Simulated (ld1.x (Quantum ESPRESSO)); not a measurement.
# Ga: generating and testing a PAW potential

Task: generate the file, and judge it by its errors in other configurations, its logarithmic derivatives, its ghosts and its cutoff.

Program: ld1.x (Quantum ESPRESSO) 7.5. Reference atom: PBE, scalar-relativistic, spherical and spin-unpolarised. All values are calculated.

### 1 The design

The settings as typed:

* element: gallium (Ga, Z = 31)
* type: PAW
* frozen core: [Ne] 3s2
* valence charge: 19
* reference configuration: 3p6 3d10 4s2 4p1
* partial waves: 4s (bound): rcut 1.35, rcutus 1.85 bohr; 4s channel at 1.3 Ry: rcut 1.35, rcutus 1.85 bohr; 3p (bound): rcut 1.05, rcutus 1.30 bohr; 4p (bound): rcut 1.05, rcutus 1.30 bohr; 3d (bound): rcut 0.85, rcutus 1.10 bohr; 3d channel at 0.05 Ry: rcut 0.85, rcutus 1.10 bohr
* local potential: all-electron potential smoothed inside 0.95 bohr (lloc = -1)
* core correction: Bessel-smoothed model core, default radius (core density twice the valence density)
* augmentation charge: BESSEL, radius 0.85 bohr

The outer shells as boxes (Hund's rule for the drawing; the calculation is spin-unpolarised):

```
[Ne] core
3s [↑↓]
3p [↑↓][↑↓][↑↓]
3d [↑↓][↑↓][↑↓][↑↓][↑↓]
4s [↑↓]
4p [↑ ][  ][  ]
```

### 2 Generating the potential

Input file Ga.in:

```
 &input
   title='Ga', zed=31., rel=1, dft='PBE', iswitch=3,
   config='[Ar] 3d10 4s2 4p1',
   nld=3, rlderiv=2.00, eminld=-9.0, emaxld=5.0, deld=0.04
 /
 &inputp
   pseudotype=3, lpaw=.true., tm=.true., lloc=-1, rcloc=0.95,
   nlcc=.true., new_core_ps=.true.,
   which_augfun='BESSEL', rmatch_augfun=0.85,
   file_pseudopw='Ga.UPF', file_wfcaegen='ae.wfc', file_wfcncgen='nc.wfc', file_beta='beta', file_chi='chi', file_wfcusgen='us.wfc'
 /
6
4S  1  0   2.00   0.00  1.35  1.85  0.0
4S  1  0   0.00   1.30  1.35  1.85  0.0
3P  2  1   6.00   0.00  1.05  1.30  0.0
4P  3  1   1.00   0.00  1.05  1.30  0.0
3D  3  2  10.00   0.00  0.85  1.10  0.0
3D  3  2   0.00   0.05  0.85  1.10  0.0
 &test
   configts(1)='3p6 3d10 4s2 4p1'
 /
```

Run with:

```console
$ ld1.x < Ga.in > Ga.out
```

Output in Ga.out (without the banner and most projector matrices):

```text
     Program LD1 v.7.5
     --------------------------- All-electron run ----------------------------

     Ga
     scalar relativistic calculation

     atomic number is 31.00
     dft =PBE   lsd =0 sic =0 latt =0  beta=0.20 tr2=1.0E-14
     Exchange-correlation= PBE
                           (   1   4   3   4   0   0   0)
     mesh =1205 r(mesh) = 101.09016 a.u. xmin = -7.00 dx = 0.01250
     1 Ry =  13.60569312 eV, c = 137.03599908

     n l     nl                  e(Ry)          e(Ha)          e(eV)
     1 0     1S 1( 2.00)      -751.8885      -375.9443    -10229.9645
     2 0     2S 1( 2.00)       -92.7792       -46.3896     -1262.3250
     2 1     2P 1( 6.00)       -80.7630       -40.3815     -1098.8366
     3 0     3S 1( 2.00)       -10.8870        -5.4435      -148.1258
     3 1     3P 1( 6.00)        -7.2660        -3.6330       -98.8592
     3 2     3D 1(10.00)        -1.4078        -0.7039       -19.1544
     4 0     4S 1( 2.00)        -0.6577        -0.3288        -8.9483
     4 1     4P 1( 1.00)        -0.1896        -0.0948        -2.5791

     final scf error:  1.8E-15 reached in  28 iterations

     Etot =   -3887.879138 Ry,   -1943.939569 Ha,  -52897.290452 eV

     Ekin =    3953.977613 Ry,    1976.988806 Ha,   53796.606016 eV
     Encl =   -9369.232565 Ry,   -4684.616282 Ha, -127474.903072 eV
     Eh   =    1678.315257 Ry,     839.157629 Ha,   22834.642352 eV
     Exc  =    -150.939443 Ry,     -75.469722 Ha,   -2053.635748 eV

     normalization and overlap integrals

     s(1S/1S) =  1.000000  <r> =   0.0486  <r2> =    0.0032  r(max) =   0.0319
     s(2S/2S) =  1.000000  <r> =   0.2178  <r2> =    0.0560  r(max) =   0.1833
     s(2P/2P) =  1.000000  <r> =   0.1907  <r2> =    0.0446  r(max) =   0.1464
     s(3S/3S) =  1.000000  <r> =   0.6518  <r2> =    0.4906  r(max) =   0.5647
     s(3P/3P) =  1.000000  <r> =   0.6791  <r2> =    0.5442  r(max) =   0.5647
     s(3D/3D) =  1.000000  <r> =   0.8106  <r2> =    0.8629  r(max) =   0.5305
     s(4S/4S) =  1.000000  <r> =   2.3423  <r2> =    6.3902  r(max) =   1.8984
     s(4P/4P) =  1.000000  <r> =   3.4262  <r2> =   14.2371  r(max) =   2.5307

     ------------------------ End of All-electron run ------------------------

     --------------------- Generating PAW atomic setup --------------------

      Generating local potential from pseudized AE potential:
      Matching radius rcloc =   0.9500

      Local pseudo, rcloc= 0.943 Estimated cut-off energy=    27.86 Ry

      Computing core charge for nlcc:

       r > 0.29 : true rho core
      Core charge pseudized with two Bessel functions
      Integrated core pseudo-charge :   9.71
      Wfc-us  4S rcutus= 1.852  Estimated cut-off energy=    12.86 Ry
      Wfc-us  4S rcutus= 1.852  Estimated cut-off energy=    16.42 Ry
      Wfc-us  3P rcutus= 1.305  Estimated cut-off energy=    50.72 Ry
      Wfc-us  4P rcutus= 1.305  Estimated cut-off energy=    96.27 Ry
      Wfc-us  3D rcutus= 1.095  Estimated cut-off energy=    96.87 Ry
      Wfc-us  3D rcutus= 1.095  Estimated cut-off energy=   112.61 Ry

     Required augmentation: BESSEL   radius:    0.850000
     Suggested rho cutoff for augmentation: 136.45 Ry

     Estimated PAW energy = -510.635445 Ryd

     The PAW screened D coefficients
     1.52623     1.69381     0.00000     0.00000     0.00000     0.00000
     1.69381     1.89266     0.00000     0.00000     0.00000     0.00000
     0.00000     0.00000    -4.55040     0.92300     0.00000     0.00000
     0.00000     0.00000     0.92300     0.03909     0.00000     0.00000
     0.00000     0.00000     0.00000     0.00000    -2.80214    -1.54660
     0.00000     0.00000     0.00000     0.00000    -1.54660    -0.83680

     The PAW descreened D coefficients (US)
    -1.83452    -2.01442     0.00000     0.00000     0.00000     0.00000
    -2.01442    -2.20502     0.00000     0.00000     0.00000     0.00000
     0.00000     0.00000    10.70106    -2.50161     0.00000     0.00000
     0.00000     0.00000    -2.50161    -3.66241     0.00000     0.00000
     0.00000     0.00000     0.00000     0.00000     7.83383     5.06658
     0.00000     0.00000     0.00000     0.00000     5.06658     3.27662

     ------------------- End of pseudopotential generation -------------------

     [... the all-electron block is printed once more ...]


     Computing logarithmic derivative in   2.00829
     Computing logarithmic derivative in   2.00829
     Computing the partial wave expansion
     R is outside the sphere for l=    0 j= 0.00
     R is outside the sphere for l=    0 j= 0.00
     R is outside the sphere for l=    1 j= 0.00
     R is outside the sphere for l=    1 j= 0.00
     R is outside the sphere for l=    2 j= 0.00
     R is outside the sphere for l=    2 j= 0.00

     ---------------------- Testing the pseudopotential ----------------------

     Ga
     scalar relativistic calculation

     atomic number is 31.00   valence charge is 19.00
     dft = SLA  PW   PBX  PBC   lsd =0 sic =0 latt =0  beta=0.20 tr2=1.0E-14
     mesh =1205 r(mesh) = 101.09016 xmin = -7.00 dx = 0.01250

     n l     nl             e AE (Ry)        e PS (Ry)    De AE-PS (Ry)
     2 1     3P   1( 6.00)       -7.26602       -7.26596       -0.00006
     3 2     3D   1(10.00)       -1.40782       -1.40779       -0.00003
     1 0     4S   1( 2.00)       -0.65769       -0.65769        0.00000
     3 1     4P   1( 1.00)       -0.18956       -0.18955       -0.00001

     eps = 1.3E-15  iter =  6

     Etot =   -3887.879138 Ry,   -1943.939569 Ha,  -52897.290452 eV
     Etotps =  -510.635400 Ry,    -255.317700 Ha,   -6947.548554 eV

     Ekin =     489.145550 Ry,     244.572775 Ha,    6655.164244 eV
     Encl =   -1206.666804 Ry,    -603.333402 Ha,  -16417.538235 eV
     Ehrt =     357.825323 Ry,     178.912662 Ha,    4868.461543 eV
     Ecxc =    -150.939470 Ry,     -75.469735 Ha,   -2053.636106 eV
     (Ecc =     -55.099508 Ry,     -27.549754 Ha,    -749.666993 eV)

     ---------------------- End of pseudopotential test ----------------------
```

Run time: 2.4 s. Hardware: 1 thread of Intel Xeon 6975P-C, shared host. (Generation and the later configuration tests together.)

All-electron and pseudo partial waves u(r) = r·R(r), from the program's wave files:

```tsv
r (bohr)	4s AE	4s PS	3p AE	3p PS
0.093	0.1114	0.0406	-0.6625	0.0360
0.185	0.1610	0.0810	-0.4149	0.1363
0.278	-0.0463	0.1224	0.2991	0.2859
0.370	-0.2322	0.1641	0.8832	0.4573
0.463	-0.3118	0.2070	1.2085	0.6263
0.555	-0.2922	0.2503	1.3090	0.7639
0.648	-0.2075	0.2947	1.2678	0.8544
0.740	-0.0908	0.3392	1.1524	0.8864
0.833	0.0381	0.3842	1.0052	0.8624
0.925	0.1630	0.4285	0.8553	0.7931
1.018	0.2789	0.4722	0.7131	0.6938
1.110	0.3796	0.5140	0.5880	0.5847
1.203	0.4661	0.5539	0.4791	0.4790
1.295	0.5367	0.5905	0.3883	0.3883
1.388	0.5938	0.6237	0.3122	0.3122
1.480	0.6375	0.6522	0.2505	0.2505
1.573	0.6700	0.6759	0.1997	0.1997
1.665	0.6922	0.6939	0.1593	0.1593
1.758	0.7060	0.7062	0.1263	0.1263
1.850	0.7122	0.7122	0.1003	0.1003
1.943	0.7121	0.7121	0.0793	0.0793
2.035	0.7067	0.7067	0.0627	0.0627
2.128	0.6969	0.6969	0.0495	0.0495
2.220	0.6835	0.6835	0.0391	0.0391
2.313	0.6670	0.6670	0.0307	0.0307
2.405	0.6485	0.6485	0.0242	0.0242
```

### 3 Testing the new file in other configurations

Input file Ga.test.in:

```
 &input
   title='Ga', zed=31., rel=1, dft='PBE', iswitch=2,
   config='[Ar] 3d10 4s2 4p1'
 /
 &test
   file_pseudo='Ga.UPF', nconf=8,
   configts(1)='3p6 3d10 4s2 4p1',
   configts(2)='3p6 3d10 4s2 4p0',
   configts(3)='3p6 3d10 4s1 4p0',
   configts(4)='3p6 3d10 4s0 4p0',
   configts(5)='3p6 3d10 4s2 4p0.5',
   configts(6)='3p6 3d9 4s2 4p2',
   configts(7)='3p6 3d10 4s1 4p2',
   configts(8)='3p6 3d10 4s0 4p3'
 /
```

Run with:

```console
$ ld1.x < Ga.test.in > Ga.test.out
```

Ga.test.out, the pseudopotential blocks:

```text
     ---------------------- Testing the pseudopotential ----------------------

     Ga
     scalar relativistic calculation

     atomic number is 31.00   valence charge is 19.00
     dft =SLA  PW   PBX  PBC   lsd =0 sic =0 latt =0  beta=0.20 tr2=1.0E-14
     mesh =1205 r(mesh) = 101.09016 xmin = -7.00 dx = 0.01250

     n l     nl             e AE (Ry)        e PS (Ry)    De AE-PS (Ry)
     2 1     3P   1( 6.00)       -7.26602       -7.26596       -0.00006
     3 2     3D   1(10.00)       -1.40782       -1.40779       -0.00003
     1 0     4S   1( 2.00)       -0.65769       -0.65769        0.00000
     3 1     4P   1( 1.00)       -0.18956       -0.18955       -0.00001

     eps = 1.3E-15  iter =  6

     Etot =   -3887.879138 Ry,   -1943.939569 Ha,  -52897.290452 eV
     Etotps =  -510.635400 Ry,    -255.317700 Ha,   -6947.548554 eV

     Ekin =     489.145550 Ry,     244.572775 Ha,    6655.164244 eV
     Encl =   -1206.666804 Ry,    -603.333402 Ha,  -16417.538235 eV
     Ehrt =     357.825323 Ry,     178.912662 Ha,    4868.461543 eV
     Ecxc =    -150.939470 Ry,     -75.469735 Ha,   -2053.636106 eV
     (Ecc =     -55.099508 Ry,     -27.549754 Ha,    -749.666993 eV)

     ---------------------- End of pseudopotential test ----------------------

     ---------------------- Testing the pseudopotential ----------------------

     Ga
     [...]
     n l     nl             e AE (Ry)        e PS (Ry)    De AE-PS (Ry)
     2 1     3P   1( 6.00)       -7.87490       -7.87429       -0.00061
     3 2     3D   1(10.00)       -2.01549       -2.01486       -0.00063
     1 0     4S   1( 2.00)       -1.20034       -1.20027       -0.00007
     3 1     4P   1( 0.00)       -0.66647       -0.66793        0.00146

     eps = 2.4E-15  iter = 23

     Etot =   -3887.461073 Ry,   -1943.730537 Ha,  -52891.602393 eV
     Etotps =  -510.217272 Ry,    -255.108636 Ha,   -6941.859625 eV
     dEtot_ae =       0.418065 Ry
     dEtot_ps =       0.418129 Ry,   Delta E=      -0.000064 Ry

     [...]
     ---------------------- End of pseudopotential test ----------------------

     ---------------------- Testing the pseudopotential ----------------------

     Ga
     [...]
     n l     nl             e AE (Ry)        e PS (Ry)    De AE-PS (Ry)
     2 1     3P   1( 6.00)       -8.76072       -8.76270        0.00198
     3 2     3D   1(10.00)       -2.89274       -2.89540        0.00266
     1 0     4S   1( 1.00)       -1.91606       -1.91729        0.00123
     3 1     4P   1( 0.00)       -1.30377       -1.30820        0.00443

     eps = 8.3E-15  iter = 14

     Etot =   -3885.908206 Ry,   -1942.954103 Ha,  -52870.474558 eV
     Etotps =  -508.663785 Ry,    -254.331892 Ha,   -6920.723361 eV
     dEtot_ae =       1.970932 Ry
     dEtot_ps =       1.971615 Ry,   Delta E=      -0.000683 Ry

     [...]
     ---------------------- End of pseudopotential test ----------------------

     ---------------------- Testing the pseudopotential ----------------------

     Ga
     [...]
     n l     nl             e AE (Ry)        e PS (Ry)    De AE-PS (Ry)
     2 1     3P   1( 6.00)       -9.73803       -9.74704        0.00901  !
     3 2     3D   1(10.00)       -3.85756       -3.86863        0.01107  !
     1 0     4S   1( 0.00)       -2.68834       -2.69264        0.00430
     3 1     4P   1( 0.00)       -1.99942       -2.00774        0.00832  !

     eps = 7.9E-16  iter = 14

     Etot =   -3883.609747 Ry,   -1941.804873 Ha,  -52839.202424 eV
     Etotps =  -506.362466 Ry,    -253.181233 Ha,   -6889.412320 eV
     dEtot_ae =       4.269391 Ry
     dEtot_ps =       4.272934 Ry,   Delta E=      -0.003543 Ry

     [...]
     ---------------------- End of pseudopotential test ----------------------

     ---------------------- Testing the pseudopotential ----------------------

     Ga
     [...]
     n l     nl             e AE (Ry)        e PS (Ry)    De AE-PS (Ry)
     2 1     3P   1( 6.00)       -7.54816       -7.54348       -0.00468
     3 2     3D   1(10.00)       -1.68964       -1.68584       -0.00381
     1 0     4S   1( 2.00)       -0.91338       -0.91298       -0.00040
     3 1     4P   1( 0.50)       -0.41320       -0.41287       -0.00033

     eps = 9.0E-15  iter = 12

     Etot =   -3887.729917 Ry,   -1943.864958 Ha,  -52895.260192 eV
     Etotps =  -510.486280 Ry,    -255.243140 Ha,   -6945.519664 eV
     dEtot_ae =       0.149221 Ry
     dEtot_ps =       0.149121 Ry,   Delta E=       0.000101 Ry

     [...]
     ---------------------- End of pseudopotential test ----------------------

     ---------------------- Testing the pseudopotential ----------------------

     Ga
     [...]
     n l     nl             e AE (Ry)        e PS (Ry)    De AE-PS (Ry)
     2 1     3P   1( 6.00)       -7.97353       -7.80494       -0.16859  !
     3 2     3D   1( 9.00)       -2.06260       -1.92259       -0.14001  !
     1 0     4S   1( 2.00)       -0.83426       -0.81603       -0.01822  !
     3 1     4P   1( 2.00)       -0.28571       -0.28127       -0.00445

     eps = 3.2E-15  iter = 20

     Etot =   -3886.386008 Ry,   -1943.193004 Ha,  -52876.975387 eV
     Etotps =  -509.195099 Ry,    -254.597549 Ha,   -6927.952252 eV
     dEtot_ae =       1.493130 Ry
     dEtot_ps =       1.440302 Ry,   Delta E=       0.052828 Ry

     [...]
     ---------------------- End of pseudopotential test ----------------------

     ---------------------- Testing the pseudopotential ----------------------

     Ga
     [...]
     n l     nl             e AE (Ry)        e PS (Ry)    De AE-PS (Ry)
     2 1     3P   1( 6.00)       -7.40821       -7.41936        0.01115  !
     3 2     3D   1(10.00)       -1.54605       -1.55575        0.00970  !
     1 0     4S   1( 1.00)       -0.73819       -0.73895        0.00077
     3 1     4P   1( 2.00)       -0.24611       -0.24683        0.00073

     eps = 8.4E-15  iter = 21

     Etot =   -3887.398627 Ry,   -1943.699314 Ha,  -52890.752772 eV
     Etotps =  -510.154759 Ry,    -255.077379 Ha,   -6941.009091 eV
     dEtot_ae =       0.480511 Ry
     dEtot_ps =       0.480642 Ry,   Delta E=      -0.000131 Ry

     [...]
     ---------------------- End of pseudopotential test ----------------------

     ---------------------- Testing the pseudopotential ----------------------

     Ga
     [...]
     n l     nl             e AE (Ry)        e PS (Ry)    De AE-PS (Ry)
     2 1     3P   1( 6.00)       -7.53707       -7.57022        0.03315  !
     3 2     3D   1(10.00)       -1.67078       -1.69879        0.02801  !
     1 0     4S   1( 0.00)       -0.80735       -0.80845        0.00109
     3 1     4P   1( 3.00)       -0.29537       -0.29740        0.00203

     eps = 2.7E-15  iter = 20

     Etot =   -3886.896388 Ry,   -1943.448194 Ha,  -52883.919460 eV
     Etotps =  -509.652841 Ry,    -254.826421 Ha,   -6934.180157 eV
     dEtot_ae =       0.982750 Ry
     dEtot_ps =       0.982559 Ry,   Delta E=       0.000191 Ry

     [...]
     ---------------------- End of pseudopotential test ----------------------
```

Excitation and ionisation energies from 3p6 3d10 4s2 4p1, with the error of the potential.

```tsv
valence configuration	charge	ΔE all-electron (eV)	error AE − PS (meV)
3p6 3d10 4s2 4p0	+1	5.688	-0.9
3p6 3d10 4s1 4p0	+2	26.816	-9.3
3p6 3d10 4s0 4p0	+3	58.088	-48
3p6 3d10 4s2 4p0.5	+0.5	2.030	+1.4
3p6 3d9 4s2 4p2	0	20.315	+719
3p6 3d10 4s1 4p2	0	6.538	-1.8
3p6 3d10 4s0 4p3	0	13.371	+2.6
```

### 4 Logarithmic derivatives

Taken from the files of the generation run. The phase is arctan(r·u′/u) with u = r·R, unwrapped, with energies in Ry. A pole is an energy at which the radial function vanishes at the test radius. The pseudo phase is shifted by a multiple of π to meet the all-electron one at the reference energy. Levels narrower than the energy grid can be missing from the poles. Left out: p, where the overlap operator is not positive , so their phases aren't trusted. The last column is the largest difference on the grid between −1 and +1 Ry.

| channel | radius (bohr) | reference (Ry) | poles AE | poles PS | window around the reference with phases within 0.05 rad (Ry) | largest difference near zero (rad) |
| --- | --- | --- | --- | --- | --- | --- |
| s | 2.01 | -0.66 | 2.71 | 2.70 | the whole range | 0.000 |
| d | 2.01 | -1.41 | -1.25 | -1.25 | the whole range | 0.000 |

Phases (rad) along the scan:

```tsv
E (Ry)	s AE	s PS	d AE	d PS
-9.00	1.390	1.389	1.407	1.407
-8.52	1.384	1.383	1.402	1.402
-8.04	1.377	1.376	1.397	1.397
-7.56	1.369	1.368	1.392	1.392
-7.08	1.360	1.359	1.386	1.386
-6.60	1.350	1.349	1.379	1.379
-6.12	1.339	1.338	1.372	1.372
-5.64	1.325	1.325	1.364	1.364
-5.16	1.309	1.309	1.355	1.355
-4.68	1.290	1.290	1.343	1.343
-4.20	1.266	1.266	1.330	1.330
-3.72	1.236	1.235	1.314	1.314
-3.24	1.195	1.195	1.292	1.292
-2.76	1.138	1.138	1.261	1.261
-2.28	1.052	1.052	1.206	1.206
-1.80	0.910	0.910	1.020	1.020
-1.32	0.640	0.640	-1.461	-1.461
-0.84	0.102	0.102	-1.778	-1.778
-0.36	-0.603	-0.603	-1.866	-1.866
0.12	-1.040	-1.040	-1.937	-1.937
0.60	-1.259	-1.259	-2.021	-2.021
1.08	-1.381	-1.381	-2.139	-2.139
1.56	-1.459	-1.459	-2.333	-2.333
2.04	-1.514	-1.514	-2.689	-2.690
2.52	-1.557	-1.557	-3.285	-3.286
3.00	-1.592	-1.592	-3.862	-3.862
3.48	-1.622	-1.623	-4.196	-4.196
3.96	-1.651	-1.652	-4.378	-4.378
4.44	-1.679	-1.681	-4.487	-4.487
4.92	-1.709	-1.711	-4.560	-4.560
```

### 5 Cutoff and ghost test in a Bessel basis

A separate test, outside the generator: the pseudo-atom's Hamiltonian at the reference potential is diagonalised in spherical Bessel functions j_l(qr) that vanish at 20 bohr, with q² up to the cutoff.

No cutoffs are read. The overlap operator is not positive in p (lowest eigenvalue -37.952), so the test is not defined there. Ghost test: ghost state, bound below the all-electron valence or empty levels of the same l: s at -202.7 eV (p not tested).

### 6 Summary of results

| quantity | value |
| --- | --- |
| cutoffs | not determined |
| bound ghosts | s at -202.68 eV |
| largest test error (AE − PS) | +719 meV, for 3p6 3d9 4s2 4p2 |
| largest phase difference near zero energy, channels read | 0.000 rad |
| lowest eigenvalue of the overlap (Bessel basis) | -37.952 (p) |

In words: It has a bound ghost (s), a state that the atom doesn't have, and that rules the file out. The overlap operator is not positive definite in p, so a plane-wave run would break down once the basis is large enough. By total energies transferability is poor: the largest error is 719 meV on 20.3 eV, for 3p6 3d9 4s2 4p2. No cutoffs are read. Near zero energy the phases of the channels with partial waves that could be evaluated agree within 0.001 rad.
